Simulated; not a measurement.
# A spherical quantum dot from 24 to 28 electrons

Which level does each new electron take in a parabolic well with ω = 0.107 hartree*, and at which counts is the dot hardest to charge further? Each count tries a few candidate levels and keeps the lowest.

Program: a radial solver, version 2. Model: non-relativistic spin-polarised Kohn-Sham, LDA (Slater exchange, Perdew-Wang correlation), spherically averaged shells. All values are calculated.

## (1) What is given

| Item | Value |
| --- | --- |
| well | a parabolic well with ω = 0.107 hartree* |
| functional | LDA (Slater exchange, Perdew-Wang correlation) |
| levels | named by radial order: 1s, 1p, 1d, 2s, 1f and so on |
| units | effective atomic units, hartree* and bohr* |
| configuration carried in | 1s2 1p6 1d10 2s2 1f(up 3, down 0) (N = 23, energy 36.236759) |

Each count now gets its runs.

## (2) 24 electrons

Trying: add 1f up. Settings of this run:

```ini
kind = parabolic
xc = PW
omega = 0.107  # hartree
z = 0  # e
electrons = 24
background = 0  # e
configuration = 1s2 1p6 1d10 2s2 1f(up 4, down 0)
```

Started as:

```
python run_model.py task.json out
```

task.json names the series; the program runs every candidate in turn, and a move starts from the lowest state found so far. In the records, mag is the spin moment and err the last SCF error; their hartree and bohr are effective units.

The program writes no log. Results of the run, from its result record (rounded, main fields):

```text
status: converged
energy_total [hartree]: 38.942256
energy_kinetic [hartree]: 1.409769
energy_external [hartree]: 13.55389
energy_hartree [hartree]: 27.03066
energy_xc [hartree]: -3.052061
energy_background [hartree]: 0.0
orbitals [level, occupation, hartree, mean radius in bohr]:
  - ["1s up", 1, 2.66627, 8.28618]
  - ["1p up", 3, 2.68492, 9.35971]
  - ["1d up", 5, 2.71089, 10.0708]
  - ["2s up", 1, 2.73233, 7.36942]
  - ["1f up", 4, 2.74318, 10.624]
  - ["1s down", 1, 2.67184, 7.97241]
  - ["1p down", 3, 2.6921, 9.22753]
  - ["1d down", 5, 2.71888, 10.0218]
  - ["2s down", 1, 2.73571, 7.54361]
r2_mean [bohr^2]: 98.6541
mag [bohr magneton]: 4
err: 6.2e-10
```

Trying: add 1f down. Changed: configuration = 1s2 1p6 1d10 2s2 1f(up 3, down 1).

Result:

```text
status: converged
energy_total [hartree]: 38.9484922
energy_kinetic [hartree]: 1.408919
energy_external [hartree]: 13.5566
energy_hartree [hartree]: 27.02816
energy_xc [hartree]: -3.045189
energy_background [hartree]: 0.0
orbitals [level, occupation, hartree, mean radius in bohr]:
  - ["1s up", 1, 2.66748, 8.21282]
  - ["1p up", 3, 2.6865, 9.32932]
  - ["1d up", 5, 2.71266, 10.0594]
  - ["2s up", 1, 2.73293, 7.40679]
  - ["1f up", 3, 2.74503, 10.6226]
  - ["1s down", 1, 2.67026, 8.05715]
  - ["1p down", 3, 2.69008, 9.26413]
  - ["1d down", 5, 2.71663, 10.0355]
  - ["2s down", 1, 2.73461, 7.49331]
  - ["1f down", 1, 2.74917, 10.6204]
r2_mean [bohr^2]: 98.67383
mag [bohr magneton]: 2
err: 2.8e-10
```

Trying: add 2p up. Changed: configuration = 1s2 1p6 1d10 2s2 1f(up 3, down 0) 2p(up 1, down 0).

Result:

```text
status: converged
energy_total [hartree]: 38.9742843
energy_kinetic [hartree]: 1.421636
energy_external [hartree]: 13.56827
energy_hartree [hartree]: 27.02078
energy_xc [hartree]: -3.036407
energy_background [hartree]: 0.0
orbitals [level, occupation, hartree, mean radius in bohr]:
  - ["1s up", 1, 2.66668, 8.44244]
  - ["1p up", 3, 2.68458, 9.41823]
  - ["1d up", 5, 2.71021, 10.1045]
  - ["2s up", 1, 2.73466, 7.41853]
  - ["1f up", 3, 2.74227, 10.6475]
  - ["2p up", 1, 2.77508, 8.50611]
  - ["1s down", 1, 2.67382, 8.42815]
  - ["1p down", 3, 2.69178, 9.4147]
  - ["1d down", 5, 2.71743, 10.1047]
  - ["2s down", 1, 2.74156, 7.41311]
r2_mean [bohr^2]: 98.75878
mag [bohr magneton]: 4
err: 1.5e-11
```

Trying: move 1f up to 1f down: the same state as a run above.

Trying: move 2s down to 1f up. Changed: configuration = 1s2 1p6 1d10 2s(up 1, down 0) 1f(up 5, down 0).

Result:

```text
status: converged
energy_total [hartree]: 38.9504547
energy_kinetic [hartree]: 1.433214
energy_external [hartree]: 13.56329
energy_hartree [hartree]: 27.02368
energy_xc [hartree]: -3.069732
energy_background [hartree]: 0.0
orbitals [level, occupation, hartree, mean radius in bohr]:
  - ["1s up", 1, 2.66097, 7.6044]
  - ["1p up", 3, 2.68318, 9.18873]
  - ["1d up", 5, 2.71019, 10.0178]
  - ["2s up", 1, 2.71971, 7.44092]
  - ["1f up", 5, 2.74284, 10.607]
  - ["1s down", 1, 2.67158, 7.6806]
  - ["1p down", 3, 2.69346, 9.08526]
  - ["1d down", 5, 2.72112, 9.95589]
r2_mean [bohr^2]: 98.72252
mag [bohr magneton]: 6
err: 4.9e-10
```

| candidate | configuration | above the lowest (hartree*) |
| --- | --- | --- |
| add 1f up | 1s2 1p6 1d10 2s2 1f(up 4, down 0) | lowest |
| add 1f down | 1s2 1p6 1d10 2s2 1f(up 3, down 1) | 0.00624 |
| add 2p up | 1s2 1p6 1d10 2s2 1f(up 3, down 0) 2p(up 1, down 0) | 0.0320 |
| move 1f up to 1f down | 1s2 1p6 1d10 2s2 1f(up 3, down 1) | 0.00624 |
| move 2s down to 1f up | 1s2 1p6 1d10 2s(up 1, down 0) 1f(up 5, down 0) | 0.00820 |

Lowest: 1s2 1p6 1d10 2s2 1f(up 4, down 0).

From the same record, its empty bound levels (hartree) and its density (bohr, e/bohr³):

```text
empty: [["2p up", 2.7745], ["1g up", 2.7811], ["2d up", 2.8197], ["1f down", 2.7515], ["2p down", 2.7783], ["1g down", 2.7895], ["2d down", 2.8241]]
r: [0.3973, 1.396, 2.394, 3.392, 4.391, 5.389, 6.387, 7.386, 8.384, 9.382, 10.38, 11.38, 12.38, 13.38, 14.37, 15.37, 16.37, 17.37, 18.37, 19.37]
n: [0.00402, 0.003786, 0.003364, 0.002894, 0.002541, 0.002431, 0.002592, 0.002933, 0.003254, 0.003308, 0.002926, 0.002149, 0.00126, 0.000573, 0.0002011, 5.308e-05, 1.063e-05, 1.633e-06, 1.929e-07, 1.747e-08]
```

## (3) Electron number 25

Trying: add 1f up. Settings of this run:

```ini
kind = parabolic
xc = PW
omega = 0.107  # hartree
z = 0  # e
electrons = 25
background = 0  # e
configuration = 1s2 1p6 1d10 2s2 1f(up 5, down 0)
```

The program writes no log. Results of the run, from its result record (rounded, main fields):

```text
status: converged
energy_total [hartree]: 41.7228539
energy_kinetic [hartree]: 1.472066
energy_external [hartree]: 14.50539
energy_hartree [hartree]: 28.93299
energy_xc [hartree]: -3.187601
energy_background [hartree]: 0.0
orbitals [level, occupation, hartree, mean radius in bohr]:
  - ["1s up", 1, 2.74248, 8.34984]
  - ["1p up", 3, 2.76086, 9.45892]
  - ["1d up", 5, 2.78629, 10.1811]
  - ["2s up", 1, 2.80657, 7.43438]
  - ["1f up", 5, 2.81788, 10.7379]
  - ["1s down", 1, 2.74908, 7.94683]
  - ["1p down", 3, 2.7695, 9.2904]
  - ["1d down", 5, 2.79593, 10.1193]
  - ["2s down", 1, 2.81069, 7.66557]
r2_mean [bohr^2]: 101.3566
mag [bohr magneton]: 5
err: 5.4e-10
```

Trying: add 1f down. Changed: configuration = 1s2 1p6 1d10 2s2 1f(up 4, down 1).

Result:

```text
status: converged
energy_total [hartree]: 41.7308744
energy_kinetic [hartree]: 1.470981
energy_external [hartree]: 14.50888
energy_hartree [hartree]: 28.92978
energy_xc [hartree]: -3.178765
energy_background [hartree]: 0.0
orbitals [level, occupation, hartree, mean radius in bohr]:
  - ["1s up", 1, 2.74359, 8.27548]
  - ["1p up", 3, 2.76233, 9.42852]
  - ["1d up", 5, 2.78794, 10.1697]
  - ["2s up", 1, 2.80709, 7.47275]
  - ["1f up", 4, 2.81961, 10.7365]
  - ["1s down", 1, 2.74754, 8.03577]
  - ["1p down", 3, 2.76749, 9.32901]
  - ["1d down", 5, 2.79368, 10.1336]
  - ["2s down", 1, 2.80954, 7.61046]
  - ["1f down", 1, 2.8256, 10.7332]
r2_mean [bohr^2]: 101.381
mag [bohr magneton]: 3
err: 3.6e-10
```

Trying: add 2p up. Changed: configuration = 1s2 1p6 1d10 2s2 1f(up 4, down 0) 2p(up 1, down 0).

Result:

```text
status: converged
energy_total [hartree]: 41.7539712
energy_kinetic [hartree]: 1.483761
energy_external [hartree]: 14.5195
energy_hartree [hartree]: 28.92212
energy_xc [hartree]: -3.17141
energy_background [hartree]: 0.0
orbitals [level, occupation, hartree, mean radius in bohr]:
  - ["1s up", 1, 2.74288, 8.51231]
  - ["1p up", 3, 2.76049, 9.5181]
  - ["1d up", 5, 2.78559, 10.2141]
  - ["2s up", 1, 2.80887, 7.47626]
  - ["1f up", 4, 2.81697, 10.7602]
  - ["2p up", 1, 2.84888, 8.55715]
  - ["1s down", 1, 2.75125, 8.43305]
  - ["1p down", 3, 2.76924, 9.4878]
  - ["1d down", 5, 2.79451, 10.2049]
  - ["2s down", 1, 2.81641, 7.50418]
r2_mean [bohr^2]: 101.4552
mag [bohr magneton]: 5
err: 4.3e-10
```

Trying: move 1f up to 1f down: the same state as a run above.

Trying: move 2s down to 1f up. Changed: configuration = 1s2 1p6 1d10 2s(up 1, down 0) 1f(up 6, down 0).

Result:

```text
status: converged
energy_total [hartree]: 41.7307278
energy_kinetic [hartree]: 1.495079
energy_external [hartree]: 14.51436
energy_hartree [hartree]: 28.92714
energy_xc [hartree]: -3.205857
energy_background [hartree]: 0.0
orbitals [level, occupation, hartree, mean radius in bohr]:
  - ["1s up", 1, 2.73735, 7.65691]
  - ["1p up", 3, 2.75924, 9.29147]
  - ["1d up", 5, 2.78565, 10.1315]
  - ["2s up", 1, 2.79435, 7.522]
  - ["1f up", 6, 2.81757, 10.7233]
  - ["1s down", 1, 2.74871, 7.64118]
  - ["1p down", 3, 2.77082, 9.14238]
  - ["1d down", 5, 2.79814, 10.0526]
r2_mean [bohr^2]: 101.4192
mag [bohr magneton]: 7
err: 7.4e-10
```

| candidate | configuration | above the lowest (hartree*) |
| --- | --- | --- |
| add 1f up | 1s2 1p6 1d10 2s2 1f(up 5, down 0) | lowest |
| add 1f down | 1s2 1p6 1d10 2s2 1f(up 4, down 1) | 0.00802 |
| add 2p up | 1s2 1p6 1d10 2s2 1f(up 4, down 0) 2p(up 1, down 0) | 0.0311 |
| move 1f up to 1f down | 1s2 1p6 1d10 2s2 1f(up 4, down 1) | 0.00802 |
| move 2s down to 1f up | 1s2 1p6 1d10 2s(up 1, down 0) 1f(up 6, down 0) | 0.00787 |

Kept: 1s2 1p6 1d10 2s2 1f(up 5, down 0).

## (4) 26 electrons

Trying: add 1f up. Settings of this run:

```ini
kind = parabolic
xc = PW
omega = 0.107  # hartree
z = 0  # e
electrons = 26
background = 0  # e
configuration = 1s2 1p6 1d10 2s2 1f(up 6, down 0)
```

The program writes no log. Results of the run, from its result record (rounded, main fields):

```text
status: converged
energy_total [hartree]: 44.5777633
energy_kinetic [hartree]: 1.532367
energy_external [hartree]: 15.48091
energy_hartree [hartree]: 30.88858
energy_xc [hartree]: -3.324098
energy_background [hartree]: 0.0
orbitals [level, occupation, hartree, mean radius in bohr]:
  - ["1s up", 1, 2.81782, 8.40833]
  - ["1p up", 3, 2.83596, 9.55515]
  - ["1d up", 5, 2.86088, 10.2891]
  - ["2s up", 1, 2.88001, 7.50132]
  - ["1f up", 6, 2.89181, 10.85]
  - ["1s down", 1, 2.82533, 7.91127]
  - ["1p down", 3, 2.84594, 9.34832]
  - ["1d down", 5, 2.87205, 10.214]
  - ["2s down", 1, 2.88486, 7.79506]
r2_mean [bohr^2]: 104.0125
mag [bohr magneton]: 6
err: 1.4e-10
```

Trying: add 1f down. Changed: configuration = 1s2 1p6 1d10 2s2 1f(up 5, down 1).

Result:

```text
status: converged
energy_total [hartree]: 44.5874508
energy_kinetic [hartree]: 1.531065
energy_external [hartree]: 15.48513
energy_hartree [hartree]: 30.88468
energy_xc [hartree]: -3.313424
energy_background [hartree]: 0.0
orbitals [level, occupation, hartree, mean radius in bohr]:
  - ["1s up", 1, 2.81883, 8.33269]
  - ["1p up", 3, 2.83732, 9.52461]
  - ["1d up", 5, 2.86242, 10.2777]
  - ["2s up", 1, 2.88046, 7.54086]
  - ["1f up", 5, 2.89342, 10.8483]
  - ["1s down", 1, 2.82382, 8.00431]
  - ["1p down", 3, 2.84394, 9.38909]
  - ["1d down", 5, 2.86981, 10.229]
  - ["2s down", 1, 2.88366, 7.73528]
  - ["1f down", 1, 2.90114, 10.8438]
r2_mean [bohr^2]: 104.0409
mag [bohr magneton]: 4
err: 1.8e-09
```

Trying: add 2p up. Changed: configuration = 1s2 1p6 1d10 2s2 1f(up 5, down 0) 2p(up 1, down 0).

Result:

```text
status: converged
energy_total [hartree]: 44.6079646
energy_kinetic [hartree]: 1.543873
energy_external [hartree]: 15.49473
energy_hartree [hartree]: 30.87679
energy_xc [hartree]: -3.307437
energy_background [hartree]: 0.0
orbitals [level, occupation, hartree, mean radius in bohr]:
  - ["1s up", 1, 2.81821, 8.57684]
  - ["1p up", 3, 2.83557, 9.61485]
  - ["1d up", 5, 2.86016, 10.3213]
  - ["2s up", 1, 2.88229, 7.5359]
  - ["1f up", 5, 2.89089, 10.8709]
  - ["2p up", 1, 2.9219, 8.60751]
  - ["1s down", 1, 2.82769, 8.42838]
  - ["1p down", 3, 2.84574, 9.55654]
  - ["1d down", 5, 2.87067, 10.3026]
  - ["2s down", 1, 2.89042, 7.60212]
r2_mean [bohr^2]: 104.1054
mag [bohr magneton]: 6
err: 1.1e-09
```

Trying: move 2s down to 1f up. Changed: configuration = 1s2 1p6 1d10 2s(up 1, down 0) 1f(up 7, down 0).

Result:

```text
status: converged
energy_total [hartree]: 44.5853333
energy_kinetic [hartree]: 1.555052
energy_external [hartree]: 15.48949
energy_hartree [hartree]: 30.88366
energy_xc [hartree]: -3.342876
energy_background [hartree]: 0.0
orbitals [level, occupation, hartree, mean radius in bohr]:
  - ["1s up", 1, 2.81286, 7.70691]
  - ["1p up", 3, 2.83444, 9.39182]
  - ["1d up", 5, 2.86029, 10.2431]
  - ["2s up", 1, 2.86822, 7.60425]
  - ["1f up", 7, 2.89151, 10.8376]
  - ["1s down", 1, 2.82484, 7.59298]
  - ["1p down", 3, 2.84722, 9.19443]
  - ["1d down", 5, 2.87423, 10.1464]
r2_mean [bohr^2]: 104.0702
mag [bohr magneton]: 8
err: 6.5e-10
```

| candidate | configuration | above the lowest (hartree*) |
| --- | --- | --- |
| add 1f up | 1s2 1p6 1d10 2s2 1f(up 6, down 0) | lowest |
| add 1f down | 1s2 1p6 1d10 2s2 1f(up 5, down 1) | 0.00969 |
| add 2p up | 1s2 1p6 1d10 2s2 1f(up 5, down 0) 2p(up 1, down 0) | 0.0302 |
| move 2s down to 1f up | 1s2 1p6 1d10 2s(up 1, down 0) 1f(up 7, down 0) | 0.00757 |

Lowest: 1s2 1p6 1d10 2s2 1f(up 6, down 0).

From the same record, its empty bound levels (hartree) and its density (bohr, e/bohr³):

```text
empty: [["2p up", 2.9213], ["1g up", 2.9281], ["2d up", 2.9654], ["1f down", 2.9035], ["2p down", 2.9265], ["1g down", 2.9399], ["2d down", 2.9715]]
r: [0.4079, 1.433, 2.458, 3.483, 4.508, 5.533, 6.559, 7.584, 8.609, 9.634, 10.66, 11.68, 12.71, 13.73, 14.76, 15.78, 16.81, 17.83, 18.86, 19.88]
n: [0.003986, 0.003741, 0.003301, 0.002817, 0.002461, 0.002363, 0.002547, 0.002916, 0.003267, 0.003349, 0.002975, 0.002188, 0.001268, 0.0005664, 0.0001886, 4.758e-05, 8.858e-06, 1.264e-06, 1.351e-07, 1.113e-08]
```

(Continued in part 2 of 2.)
